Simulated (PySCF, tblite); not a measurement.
# C₅H₇BClN: geometry, infrared bands and NMR shifts

Aim: predict the infrared bands and NMR shifts of C₅H₇BClN (`C#C[C@H](Cl)[BH2-][N+]#CC`).

Computed with tblite 0.8.0 and PySCF 2.14.0, with density-fitted response routines of our own, on a single molecule in the gas phase. Atoms are numbered from 0 throughout.

**1. The starting structure**

15 atoms, charge 0, multiplicity 1; geometry from: force field or distance geometry start.

Bonds of the start (Å): C0–C1 1.22, C1–C2 1.45, C2–Cl3 1.79, C2–B4 1.62, B4–N5 1.49, N5–C6 1.15, C6–C7 1.46, C0–H8 1.06, C2–H9 1.11, B4–H10 1.19, B4–H11 1.19, C7–H12 1.10, C7–H13 1.11, C7–H14 1.11.

**2. Relaxing the molecule with GFN2-xTB**

Job settings and geometry (Å):

```
{"job": {"kind": "relax", "xc": "GFN2-xTB", "basis": "xTB"}, "charge": 0, "multiplicity": 1}
C      4.005600    -0.491000     0.134100
C      2.851600    -0.121900    -0.025600
C      1.479700     0.310300    -0.198100
Cl     1.346300     2.048800     0.209900
B      0.484400    -0.557400     0.732200
N     -0.935600    -0.227000     0.408100
C     -2.031300     0.034200     0.162400
C     -3.417500     0.362000    -0.139300
H      5.002700    -0.808800     0.268600
H      1.186700     0.179400    -1.263200
H      0.660900    -1.720100     0.525100
H      0.692500    -0.329300     1.877800
H     -3.489200     1.400800    -0.509100
H     -4.035400     0.257600     0.771100
H     -3.805700    -0.329700    -0.918300
```

The run is started by

```
> OMP_NUM_THREADS=1 python probes_run.py task.json out
```

This one command runs all jobs of the session in turn.

The program printed:

```text
step      E/eV     max force
  0    -622.59345    2.294
  1    -622.53313    5.841
  2    -622.67209    0.346
  3    -622.68689    0.349
  4    -622.69672    1.906
  5    -622.71598    0.814
  6    -622.72502    0.429
  7    -622.73599    0.134
  8    -622.73974    0.183
  9    -622.74245    0.132
 10    -622.74456    0.107
 11    -622.74583    0.084
 12    -622.74649    0.076
 13    -622.74686    0.043
 14    -622.74713    0.050
 15    -622.74740    0.066
 16    -622.74776    0.072
 17    -622.74820    0.062
 18    -622.74861    0.054
 19    -622.74892    0.062
 20    -622.74919    0.061
 21    -622.74954    0.056
 22    -622.74998    0.067
 23    -622.75048    0.056
 24    -622.75096    0.058
 25    -622.75146    0.063
 26    -622.75209    0.063
 27    -622.75287    0.079
 28    -622.75372    0.082
 29    -622.75463    0.074
 30    -622.75578    0.091
 31    -622.75746    0.112
 32    -622.75945    0.123
 33    -622.76127    0.127
 34    -622.76280    0.110
 35    -622.76421    0.124
 36    -622.76602    0.153
 37    -622.76830    0.122
 38    -622.77040    0.119
 39    -622.77177    0.128
 40    -622.77204    0.193
 41    -622.77339    0.100
 42    -622.77403    0.101
 43    -622.77476    0.068
 44    -622.77501    0.054
 45    -622.77538    0.048
 46    -622.77574    0.068
 47    -622.77616    0.087
 48    -622.77663    0.073
 49    -622.77730    0.087
 50    -622.77802    0.075
 51    -622.77849    0.042
 52    -622.77867    0.036
 53    -622.77881    0.029
 54    -622.77906    0.044
 55    -622.77941    0.053
 56    -622.77977    0.047
 57    -622.78002    0.038
 58    -622.78022    0.035
 59    -622.78046    0.042
 60    -622.78077    0.057
 61    -622.78102    0.048
 62    -622.78119    0.027
 63    -622.78131    0.024
 64    -622.78143    0.026
 65    -622.78155    0.033
 66    -622.78163    0.023
 67    -622.78168    0.016
 68    -622.78172    0.017
 69    -622.78176    0.019
 70    -622.78181    0.024
 71    -622.78186    0.019
 72    -622.78191    0.016
 73    -622.78194    0.018
 74    -622.78199    0.023
 75    -622.78207    0.036
 76    -622.78217    0.039
 77    -622.78226    0.027
 78    -622.78234    0.020
 79    -622.78240    0.024
 80    -622.78249    0.041
 81    -622.78260    0.044
 82    -622.78270    0.028
 83    -622.78277    0.018
 84    -622.78282    0.020
 85    -622.78289    0.033
 86    -622.78301    0.047
 87    -622.78321    0.049
 88    -622.78346    0.037
 89    -622.78365    0.030
 90    -622.78376    0.024
 91    -622.78384    0.023
 92    -622.78394    0.023
 93    -622.78405    0.029
 94    -622.78414    0.028
 95    -622.78421    0.030
 96    -622.78426    0.025
 97    -622.78431    0.016
 98    -622.78436    0.017
 99    -622.78441    0.019
100    -622.78444    0.013
101    -622.78446    0.009
```

Step by step: (not every step is listed) (the energy doesn't fall at every step)

| step | energy from step 0 (eV) | largest force (eV/Å) |
| --- | --- | --- |
| 0 | 0.0000 | 2.2935 |
| 1 | 0.0603 | 5.8413 |
| 2 | -0.0786 | 0.3464 |
| 3 | -0.0934 | 0.3489 |
| 4 | -0.1033 | 1.9058 |
| 5 | -0.1225 | 0.8141 |
| 6 | -0.1316 | 0.4288 |
| 7 | -0.1425 | 0.1344 |
| 8 | -0.1463 | 0.1826 |
| 16 | -0.1543 | 0.0724 |
| 24 | -0.1575 | 0.0582 |
| 32 | -0.1660 | 0.1228 |
| 40 | -0.1786 | 0.1934 |
| 48 | -0.1832 | 0.0730 |
| 56 | -0.1863 | 0.0469 |
| 64 | -0.1880 | 0.0258 |
| 72 | -0.1885 | 0.0163 |
| 80 | -0.1890 | 0.0408 |
| 88 | -0.1900 | 0.0366 |
| 96 | -0.1908 | 0.0252 |
| 97 | -0.1909 | 0.0158 |
| 98 | -0.1909 | 0.0168 |
| 99 | -0.1910 | 0.0187 |
| 100 | -0.1910 | 0.0131 |
| 101 | -0.1910 | 0.0095 |

Distances of close pairs at the start and the end, largest changes first:

| bond | before (Å) | after (Å) | change (Å) |
| --- | --- | --- | --- |
| C2–B4 | 1.615 | 1.660 | +0.045 |
| C2–Cl3 | 1.791 | 1.825 | +0.034 |
| C6–C7 | 1.456 | 1.427 | -0.029 |
| C0–C1 | 1.222 | 1.199 | -0.023 |
| B4–N5 | 1.494 | 1.470 | -0.023 |
| C7–H14 | 1.112 | 1.090 | -0.022 |
| C2–H9 | 1.112 | 1.093 | -0.019 |
| C1–C2 | 1.449 | 1.433 | -0.015 |

The end geometry stands in the next job.

**3. Infrared spectrum with GFN2-xTB**

Job settings and geometry (Å):

```
{"job": {"kind": "ir", "xc": "GFN2-xTB", "basis": "xTB"}, "charge": 0, "multiplicity": 1}
C      3.901034    -0.049490     0.259635
C      2.737020    -0.041183    -0.026216
C      1.336101     0.017297    -0.323238
Cl     0.829886     1.769493    -0.272897
B      0.456345    -0.911898     0.734568
N     -0.940729    -0.527744     0.485280
C     -1.940675    -0.022697     0.232031
C     -3.192314     0.590633    -0.073524
H      4.921644    -0.086771     0.497522
H      1.162952    -0.277787    -1.361520
H      0.576193    -2.063655     0.469982
H      0.680884    -0.650097     1.871202
H     -3.011906     1.620973    -0.382685
H     -3.833394     0.587626     0.808159
H     -3.687454     0.053288    -0.882660
```

The program printed:

```text
mode    cm-1     km/mol
  1      32.8      6.52
  2      42.8      0.27
  3      51.7      5.20
  4     126.6      0.58
  5     165.2      0.04
  6     176.3      0.03
  7     225.1      0.90
  8     294.5      0.81
  9     335.2      0.10
 10     393.3      5.52
 11     409.4      0.11
 12     428.9      0.95
 13     581.9      2.81
 14     625.1     26.68
 15     672.6     16.14
 16     727.2      5.10
 17     810.0      1.36
 18     839.3      5.72
 19     934.7      8.46
 20     991.0     28.65
 21    1003.4     10.16
 22    1015.7     13.60
 23    1046.8     37.50
 24    1077.6    119.05
 25    1136.7     18.52
 26    1170.0     18.26
 27    1198.8     11.63
 28    1365.7     41.60
 29    1406.8     14.58
 30    1407.0     15.95
 31    2269.5      7.69
 32    2391.8     17.61
 33    2480.9    133.13
 34    2484.3    105.85
 35    2918.4     23.23
 36    3004.3      0.99
 37    3006.4      0.76
 38    3010.4      0.40
 39    3398.0      1.92
```

The strongest bands and the atoms that carry them (share of the mass-weighted mode):

| cm⁻¹ | km/mol | atoms |
| --- | --- | --- |
| 625 | 26.7 | H8 80 % |
| 991 | 28.6 | H12 33 %, H13 22 %, C7 18 % |
| 1047 | 37.5 | C2 28 %, H9 16 %, H11 14 %, H10 13 % |
| 1078 | 119.0 | N5 32 %, C7 25 %, C6 15 %, B4 11 % |
| 1366 | 41.6 | H12 28 %, C7 24 %, H13 24 %, H14 23 % |
| 2481 | 133.1 | H10 73 %, H11 18 % |
| 2484 | 105.8 | H11 74 %, H10 19 % |
| 2918 | 23.2 | H9 93 % |

**4. Nuclear shieldings: PBE0/pcSseg-1**

Settings changed since step 3:

```diff
@@ -1,2 +1,2 @@
-{"job": {"kind": "ir", "xc": "GFN2-xTB", "basis": "xTB"}, "charge": 0, "multiplicity": 1}
+{"job": {"kind": "nmr", "xc": "PBE0", "basis": "pcSseg-1"}, "charge": 0, "multiplicity": 1}
 C      3.901034    -0.049490     0.259635
```

Method: GIAO PBE0/pcSseg-1 NMR shielding, non-relativistic, gas phase.

The program printed:

```text
coarse grid: 13544 points
cycle   1  E = -733.7865638759  dE =  1.113e+00  |g| = 5.286e-01  |ddm| = 3.621e+00
cycle   2  E = -733.6727565733  dE =  1.138e-01  |g| = 9.159e-01  |ddm| = 1.367e+00
cycle   3  E = -733.8594880351  dE = -1.867e-01  |g| = 2.152e-01  |ddm| = 6.846e-01
cycle   4  E = -733.8687632824  dE = -9.275e-03  |g| = 5.568e-02  |ddm| = 1.862e-01
cycle   5  E = -733.8692836551  dE = -5.204e-04  |g| = 2.706e-02  |ddm| = 6.066e-02
cycle   6  E = -733.8694550580  dE = -1.714e-04  |g| = 8.960e-03  |ddm| = 2.447e-02
cycle   7  E = -733.8694739172  dE = -1.886e-05  |g| = 1.469e-03  |ddm| = 8.091e-03
cycle   8  E = -733.8694744184  dE = -5.012e-07  |g| = 2.678e-04  |ddm| = 1.863e-03
final grid: 127592 points
cycle   9  E = -733.9145031370  dE = -4.259e-05  |g| = 6.960e-03  |ddm| = 4.175e-02
cycle  10  E = -733.9145007785  dE =  2.358e-06  |g| = 7.560e-03  |ddm| = 1.302e-02
cycle  11  E = -733.9145133677  dE = -1.259e-05  |g| = 2.822e-03  |ddm| = 7.983e-03
cycle  12  E = -733.9145151416  dE = -1.774e-06  |g| = 5.240e-04  |ddm| = 2.108e-03
cycle  13  E = -733.9145151995  dE = -5.789e-08  |g| = 1.279e-04  |ddm| = 4.758e-04
cycle  14  E = -733.9145152029  dE = -3.419e-09  |g| = 4.396e-05  |ddm| = 1.327e-04
cycle  15  E = -733.9145152032  dE = -3.297e-10  |g| = 2.208e-05  |ddm| = 4.169e-05
converged SCF energy = -733.9145152032

GIAO shielding tensors (ppm)
atom      isotropic    diamagn.    paramagn.     s11        s22        s33       span
  0 C      104.191     257.441    -153.250     41.272     51.355    219.946    178.674
  1 C       95.992     256.611    -160.619    -11.225     -4.090    303.290    314.516
  2 C      133.017     247.215    -114.198     95.876    133.971    169.205     73.329
  3 Cl     800.340    1149.005    -348.664    591.804    721.494   1087.724    495.920
  4 B      130.719     187.699     -56.981    119.989    131.775    140.392     20.403
  5 N       38.381     330.799    -292.418   -105.955   -102.090    323.189    429.144
  6 C       65.224     272.194    -206.970    -29.072    -21.239    245.984    275.056
  7 C      184.950     248.328     -63.378    176.427    177.355    201.068     24.641
  8 H       29.590      34.057      -4.467     24.984     25.174     38.613     13.629
  9 H       27.523      29.266      -1.743     23.633     25.570     33.366      9.733
 10 H       29.658      28.834       0.824     25.766     30.069     33.140      7.374
 11 H       29.508      29.027       0.482     25.854     30.213     32.458      6.603
 12 H       28.985      28.116       0.869     23.456     28.345     35.154     11.698
 13 H       29.281      24.790       4.490     24.277     26.775     36.790     12.512
 14 H       29.348      26.026       3.321     24.367     26.873     36.803     12.436
```

Run time: 27 s. Hardware: 1 thread of Arm Neoverse V1, shared host; peak memory 0.79 GiB.

Shifts follow as δ = σ(reference) − σ, with reference shieldings (ppm) from runs at the same level and on the same kind of geometry: 1H TMS 31.72, 13C TMS 186.9, 15N NH3 267.7, 11B BF3·OEt2 100.1, 35Cl HCl 950. The references are single molecules in the gas phase, so shifts against H2O, NH3, PH3, H3PO4 or CFCl3 are not on the usual liquid scales and can be off by tens of ppm. Atoms listed in one row are averaged.

| atoms | environment | σ (ppm) | δ (ppm) | δ scaled to CDCl3 |
| --- | --- | --- | --- | --- |
| C6 | nitrilium-type carbon | 65.2 | 121.7 | 116.9 |
| C1 | alkyne carbon | 96.0 | 90.9 | 86.8 |
| C0 | terminal alkyne carbon | 104.2 | 82.7 | 78.8 |
| C2 | propargylic sp3 CH bonded to B and Cl | 133.0 | 53.9 | 50.7 |
| C7 | methyl carbon α to a nitrile | 185.0 | 2.0 | 0.0 |
| H9 | hydrogen on a propargylic sp3 CH bonded to B and Cl | 27.52 | 4.19 | 4.06 |
| H12, H13, H14 | hydrogen on a methyl carbon α to a nitrile | 29.20 | 2.51 | 2.47 |
| H11 | hydrogen on a boron bonded to C, N | 29.51 | 2.21 | – |
| H8 | hydrogen on a terminal alkyne carbon | 29.59 | 2.13 | 2.11 |
| H10 | hydrogen on a boron bonded to C, N | 29.66 | 2.06 | – |
| Cl3 | chlorine bonded to C | 800 | 149 | – |
| B4 | boron bonded to C, N, 2 H | 130.7 | -30.7 | – |
| N5 | donor nitrogen of a Lewis adduct | 38.4 | 229.3 | – |

The scaled column applies a straight-line fit of computed shieldings to shifts measured in CDCl3, with any fitted terms for Cl, Br or S neighbours (root-mean-square error 0.16 ppm for H, 1.9 ppm for C).

The run also stored atomic charges by several schemes (e):

| atoms | Mulliken | IAO | Hirshfeld | ESP fit |
| --- | --- | --- | --- | --- |
| C0 | -0.37 | -0.25 | -0.12 | -0.45 |
| C1 | 0.35 | -0.01 | -0.05 | 0.06 |
| C2 | -0.42 | -0.20 | -0.04 | -0.07 |
| Cl3 | -0.18 | -0.16 | -0.11 | -0.20 |
| B4 | 0.16 | -0.23 | -0.04 | 0.05 |
| N5 | -0.29 | 0.03 | -0.01 | -0.19 |
| C6 | 0.21 | 0.25 | 0.19 | 0.44 |
| C7 | -0.18 | -0.46 | -0.06 | -0.60 |

Mayer bond orders: C0–C1 2.48, C1–C2 1.05, C2–Cl3 0.99, C2–B4 0.76, B4–N5 0.74, N5–C6 2.60, C6–C7 1.06.

**5. Results**

| quantity | value |
| --- | --- |
| strongest single infrared mode (GFN2-xTB) | 2481 cm⁻¹, 133 km/mol |
| zero-point energy (GFN2-xTB) | 65.3 kcal/mol |
| 13C shifts against TMS (PBE0/pcSseg-1) | 121.7, 90.9, 82.7, 53.9, 2.0 ppm |
| 1H shifts against TMS (PBE0/pcSseg-1, means over atoms taken as alike) | 4.19, 2.51, 2.21, 2.13, 2.06 ppm |
| 35Cl shifts against HCl (PBE0/pcSseg-1) | 149 ppm |
| 11B shifts against BF3·OEt2 (PBE0/pcSseg-1) | -30.7 ppm |
| 15N shifts against NH3 (PBE0/pcSseg-1) | 229.3 ppm |

**Reading.** The optimisation took 101 steps and gained 0.191 eV; among the close pairs (by a distance rule), C2–B4 changed most, from 1.615 to 1.660 Å. All 39 modes are real, so the xTB geometry is a minimum. GFN2-xTB is a fitted tight-binding method: band positions and strengths are rough. Its intensities can rank the bands wrongly. The most deshielded hydrogen is H9 (hydrogen on a propargylic sp3 CH bonded to B and Cl), at 4.19 ppm: its carbon carries Cl, hence the downfield position. At PBE0/pcSseg-1: The largest span, 496 ppm, is at Cl3, where the paramagnetic term is -349 ppm.
